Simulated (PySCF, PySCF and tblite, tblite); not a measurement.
# 2-bromobutane (C4H9Br): conformers and averaged spectra, part 2 of 2

PySCF and tblite. Atoms count from 0.

### Step 9. Single-point energy, conformer 2: PBE0/def2-TZVP in chloroform

What the job is given:

```
{"job": {"xc": "PBE0", "basis": "def2-TZVP", "solvent": "chloroform", "kind": "sp"}, "charge": 0, "multiplicity": 1}
C     -1.607584    -0.419908     0.302180
C     -0.644756     0.749342     0.144171
C      0.627117     0.381260    -0.604495
C      1.507076    -0.632163     0.093755
Br     1.669886     2.020494    -0.926640
H     -2.542250    -0.086811     0.777360
H     -1.870946    -0.859249    -0.673595
H     -1.189695    -1.222321     0.928992
H     -0.369216     1.155849     1.131841
H     -1.143378     1.567934    -0.397943
H      0.377613     0.036086    -1.619023
H      2.425101    -0.824253    -0.478011
H      1.791685    -0.279438     1.096800
H      0.968669    -1.587296     0.202441
```

The log of the run:

```text
coarse grid: 50304 points
cycle   1  E = -2731.5417789056  dE = -8.440e-01  |g| = 4.151e-01  |ddm| = 2.577e+00
cycle   2  E = -2731.5416020295  dE =  1.769e-04  |g| = 3.865e-01  |ddm| = 5.150e-01
cycle   3  E = -2731.5740567626  dE = -3.245e-02  |g| = 5.161e-02  |ddm| = 2.559e-01
cycle   4  E = -2731.5746734691  dE = -6.167e-04  |g| = 8.771e-03  |ddm| = 5.433e-02
cycle   5  E = -2731.5746876703  dE = -1.420e-05  |g| = 5.924e-03  |ddm| = 1.215e-02
cycle   6  E = -2731.5746953206  dE = -7.650e-06  |g| = 7.188e-04  |ddm| = 4.318e-03
final grid: 106256 points
cycle   7  E = -2731.5747453729  dE =  8.875e-09  |g| = 1.009e-03  |ddm| = 5.468e-03
cycle   8  E = -2731.5747450652  dE =  3.076e-07  |g| = 1.497e-03  |ddm| = 1.783e-03
cycle   9  E = -2731.5747456317  dE = -5.665e-07  |g| = 6.865e-05  |ddm| = 1.030e-03
cycle  10  E = -2731.5747456327  dE = -9.877e-10  |g| = 1.072e-05  |ddm| = 6.797e-05
converged SCF energy = -2731.5747456327
```

Run time: 22 s. Hardware: 1 thread of Intel Xeon at 2.70GHz, shared host; peak memory 0.97 GiB.

This run: HOMO -7.87 eV, LUMO 0.11 eV; dipole 2.97 D.

### Step 10. Shieldings, conformer 3: WP04/pcSseg-1 in chloroform

What the job is given:

```
{"job": {"xc": "WP04", "basis": "pcSseg-1", "solvent": "chloroform", "kind": "nmr", "pop": false}, "charge": 0, "multiplicity": 1}
C     -1.588961     0.229750    -0.375705
C     -0.667488    -0.184803     0.759074
C      0.753705    -0.553140     0.358398
C      1.512247     0.526274    -0.382865
Br     0.746052    -2.202297    -0.728498
H     -1.659646    -0.565505    -1.133451
H     -2.602909     0.427161     0.002497
H     -1.240497     1.145585    -0.876798
H     -1.104771    -1.033994     1.307455
H     -0.580243     0.639682     1.490435
H      1.310922    -0.857631     1.254835
H      2.549407     0.220736    -0.576901
H      1.041296     0.762610    -1.347491
H      1.530210     1.445101     0.226852
```

The log of the run:

```text
coarse grid: 50304 points
cycle   1  E = -2748.6297414574  dE = -1.039e+00  |g| = 6.619e-01  |ddm| = 3.199e+00
cycle   2  E = -2748.5971665659  dE =  3.257e-02  |g| = 6.631e-01  |ddm| = 1.032e+00
cycle   3  E = -2748.7084717674  dE = -1.113e-01  |g| = 1.096e-01  |ddm| = 5.983e-01
cycle   4  E = -2748.7109165652  dE = -2.445e-03  |g| = 5.696e-02  |ddm| = 1.491e-01
cycle   5  E = -2748.7115986796  dE = -6.821e-04  |g| = 7.910e-03  |ddm| = 5.538e-02
cycle   6  E = -2748.7116122250  dE = -1.355e-05  |g| = 3.219e-03  |ddm| = 9.612e-03
cycle   7  E = -2748.7116143326  dE = -2.108e-06  |g| = 3.810e-04  |ddm| = 2.412e-03
final grid: 106256 points
cycle   8  E = -2748.7114297010  dE = -1.648e-07  |g| = 4.272e-04  |ddm| = 2.819e-03
cycle   9  E = -2748.7114296517  dE =  4.926e-08  |g| = 6.111e-04  |ddm| = 8.859e-04
cycle  10  E = -2748.7114297473  dE = -9.561e-08  |g| = 7.823e-05  |ddm| = 5.211e-04
cycle  11  E = -2748.7114297485  dE = -1.209e-09  |g| = 1.795e-05  |ddm| = 6.910e-05
cycle  12  E = -2748.7114297486  dE = -8.777e-11  |g| = 3.235e-06  |ddm| = 1.912e-05
converged SCF energy = -2748.7114297486

GIAO shielding tensors (ppm)
atom      isotropic    diamagn.    paramagn.     s11        s22        s33       span
  0 C      161.621     247.997     -86.376    154.713    159.199    170.950     16.237
  1 C      136.036     248.410    -112.374    121.486    131.537    155.085     33.600
  2 C      103.294     247.549    -144.255     60.463    103.039    146.379     85.916
  3 C      146.067     248.273    -102.206    122.868    142.866    172.466     49.598
  4 Br    2118.720    3130.849   -1012.129   1462.293   1867.982   3025.885   1563.592
  5 H       30.178      30.248      -0.070     24.839     31.821     33.874      9.035
  6 H       30.608      28.270       2.338     26.413     27.621     37.790     11.377
  7 H       30.519      31.142      -0.624     25.997     29.624     35.935      9.937
  8 H       29.799      30.331      -0.532     25.318     28.931     35.149      9.831
  9 H       29.889      31.213      -1.324     25.448     28.058     36.161     10.713
 10 H       27.258      30.335      -3.077     22.743     25.856     33.173     10.430
 11 H       29.935      28.645       1.290     25.396     28.596     35.814     10.418
 12 H       29.866      30.946      -1.080     26.799     28.895     33.903      7.104
 13 H       30.326      30.241       0.085     25.849     27.407     37.722     11.873
```

It took 23 s on 1 thread of Intel Xeon at 2.70GHz, shared host; peak memory 1.2 GiB.

Key values: HOMO -8.85 eV, LUMO -1.97 eV; dipole 2.77 D.

### Step 11. Single-point energy, conformer 3: PBE0/def2-TZVP in chloroform

The job, as its differences from that of step 10:

```diff
@@ -1,2 +1,2 @@
-{"job": {"xc": "WP04", "basis": "pcSseg-1", "solvent": "chloroform", "kind": "nmr", "pop": false}, "charge": 0, "multiplicity": 1}
+{"job": {"xc": "PBE0", "basis": "def2-TZVP", "solvent": "chloroform", "kind": "sp"}, "charge": 0, "multiplicity": 1}
 C     -1.588961     0.229750    -0.375705
```

The log of the run:

```text
coarse grid: 50304 points
cycle   1  E = -2731.5405263012  dE = -8.427e-01  |g| = 4.187e-01  |ddm| = 2.586e+00
cycle   2  E = -2731.5403388486  dE =  1.875e-04  |g| = 3.902e-01  |ddm| = 5.379e-01
cycle   3  E = -2731.5738288183  dE = -3.349e-02  |g| = 5.134e-02  |ddm| = 2.667e-01
cycle   4  E = -2731.5744059639  dE = -5.771e-04  |g| = 8.257e-03  |ddm| = 4.924e-02
cycle   5  E = -2731.5744168807  dE = -1.092e-05  |g| = 5.186e-03  |ddm| = 9.493e-03
cycle   6  E = -2731.5744232545  dE = -6.374e-06  |g| = 6.238e-04  |ddm| = 3.756e-03
final grid: 106256 points
cycle   7  E = -2731.5743443610  dE = -7.253e-08  |g| = 8.770e-04  |ddm| = 5.372e-03
cycle   8  E = -2731.5743441369  dE =  2.241e-07  |g| = 1.297e-03  |ddm| = 1.506e-03
cycle   9  E = -2731.5743445473  dE = -4.104e-07  |g| = 4.779e-05  |ddm| = 8.844e-04
cycle  10  E = -2731.5743445479  dE = -5.653e-10  |g| = 1.332e-05  |ddm| = 4.997e-05
converged SCF energy = -2731.5743445479
```

Wall time 21 s (1 thread of Intel Xeon at 2.70GHz, shared host); peak memory 0.94 GiB.

Key values: HOMO -7.83 eV, LUMO 0.18 eV; dipole 2.95 D.

### Step 12. Boltzmann average: properties at WP04/pcSseg-1 in chloroform

What the job is given:

```
{"job": {"study": "conf", "smiles": "CC[C@H](C)Br", "search": {"seed": 2671, "n_embed": 90, "ff_keep": 14, "window": 3.0, "nmax": 8, "temps": [220, 260, 298.15, 340, 380], "t_ref": 298.15, "order": 0.002, "geom": true}, "level": {"nmr": {"xc": "WP04", "basis": "pcSseg-1", "solvent": "chloroform"}, "sp": {"xc": "PBE0", "basis": "def2-TZVP", "solvent": "chloroform"}}, "kind": "conf"}, "charge": 0, "multiplicity": 1}
C     -1.952113    -0.139773     0.076863
C     -0.534860    -0.009275    -0.450654
C      0.548995     0.028714     0.611414
C      1.928787     0.303972     0.056149
Br     0.590621    -1.677048     1.603426
H     -2.079101    -1.077687     0.637385
H     -2.204519     0.691968     0.753567
H     -2.681033    -0.133936    -0.746930
H     -0.437848     0.930168    -1.025694
H     -0.307771    -0.825327    -1.157251
H      0.291578     0.763759     1.388793
H      2.212070    -0.456098    -0.687165
H      1.935514     1.289064    -0.438720
H      2.689001     0.311025     0.848977
```

The log of the run:

```text
conformer  sym    E(xTB)   E(DFT)   G(298.15 K)  weight  dipole/D
    1     C1      0.000    0.000    0.000   0.6162    2.923
    2     C1      0.388    0.580    0.583   0.2303    2.969
    3     C1      0.606    0.630    0.824   0.1534    2.950

mean shielding (ppm) by class
class atoms           220 K      260 K   298.15 K      340 K      380 K
  0 C  0             156.83    156.964    157.065    157.155    157.224
  1 C  1            134.344    134.354    134.363    134.371    134.378
  2 C  2            102.461    102.575     102.66    102.732    102.787
  3 C  3            143.618    143.789    143.917    144.027    144.111
  4 Br 4           2094.882   2092.541   2090.841   2089.407   2088.341
  5 H  5,6,7         30.439     30.443     30.447      30.45     30.452
  6 H  8             29.903     29.902     29.901       29.9     29.899
  7 H  9             29.999     29.983     29.971     29.961     29.954
  8 H  10            27.695     27.683     27.673     27.665     27.658
  9 H  11,12,13      29.988     29.992     29.994     29.996     29.998
```

The search (ETKDG and KDG, MMFF94s, GFN2-xTB) embedded 90 structures, kept 3 distinct ones after the force field and 3 after xTB; 3 were carried on (window 3.0 kcal/mol at the search's own energies). Energies: PBE0/def2-TZVP in chloroform with D3(BJ).

Conformer by conformer (298 K):

```csv
no.,group,mirror pair,ΔE xTB,ΔE DFT,ΔG,weight (%),μ (D),C0–C1–C2–Br4 (°),"A, B, C (GHz)"
1,C1,no,0.00,0.00,0.00,61.6,2.92,64,"3.87, 2.26, 1.52"
2,C1,no,0.39,0.58,0.58,23.0,2.97,173,"6.41, 1.55, 1.32"
3,C1,no,0.61,0.63,0.82,15.3,2.95,-67,"4.55, 1.99, 1.62"
```

Energies in kcal/mol. ΔG holds xTB vibrations and rotation, symmetry numbers and mirror pairs.

Weights (%) by temperature:

```csv
no.,220 K,260 K,298 K,340 K,380 K
1,70.4,65.4,61.6,58.4,55.9
2,18.2,21.0,23.0,24.8,26.1
3,11.4,13.6,15.3,16.8,18.0
```

Other ways of weighting, at the same temperature:

```csv
scheme,1,2,3,mean μ (D)
DFT free energy,62,23,15,2.94
"DFT energy, symmetry counted",58,22,20,2.94
DFT energy alone,58,22,20,2.94
"xTB energy, symmetry counted",53,28,19,2.94
xTB free energy,56,29,15,2.94
lowest conformer only,100,0,0,2.92
equal weights,33,33,33,2.95
conformers found from three starts alone,80,0,20,2.93
```

Shifts against references run at the same level (¹H TMS 31.55, ¹³C TMS 173.1 ppm of shielding), by class of atoms, at 298 K:

```csv
atoms,environment,no. 1,no. 2,no. 3,average
C2,sp3 CH bonded to Br,71.3,68.5,69.8,70.5
C1,sp3 CH2,38.8,39.8,37.1,38.8
C3,methyl carbon,30.5,27.1,27.0,29.2
C0,methyl carbon,17.0,16.6,11.5,16.1
H10,hydrogen on an sp3 CH bonded to Br,3.79,3.84,4.29,3.88
H8,hydrogen on an sp3 CH2,1.64,1.60,1.75,1.65
H9,hydrogen on an sp3 CH2,1.45,1.85,1.66,1.58
"H11, H12, H13",hydrogen on a methyl carbon,1.58,1.52,1.51,1.55
"H5, H6, H7",hydrogen on a methyl carbon,1.14,0.99,1.11,1.10
Br4,bromine bonded to C,2110 (σ),2020 (σ),2119 (σ),2091 (σ)
```

Effective distances for nuclear Overhauser effects, ⟨r⁻⁶⟩^(−1/6) as a mean over all pairs of two classes, so longer than the nearest pair where a class holds remote atoms (Å): H8···H9 1.76; H8···H10 2.58; H10···H11 2.62; H5···H8 2.63; H5···H9 2.63; H9···H10 2.72; H8···H11 2.91; H5···H10 2.99.

### Step 13. Summary of results

What follows sums up all 2 parts.

```
                                         quantity                                                value
                                       conformers  3; the first in weight is no. 1 (C1), 62 % at 298 K
                          root-mean-square dipole                                               2.94 D
averaged ¹³C shifts (WP04/pcSseg-1 in chloroform)                           70.5, 38.8, 29.2, 16.1 ppm
 averaged ¹H shifts (WP04/pcSseg-1 in chloroform)                     3.88, 1.65, 1.58, 1.55, 1.10 ppm
```

**Reading.** Conformer 1 leads with 62 % at 298 K, and its share goes from 70 % at 220 K to 56 % at 380 K. Among conformers over 5 %, C0 differs by 5.5 ppm, while the average moves by 0.4 ppm from 220 to 380 K. Spin-orbit coupling is left out, which matters for shifts of atoms bonded to Br. Spin-orbit coupling is left out, which matters at and beside the heavy atoms.
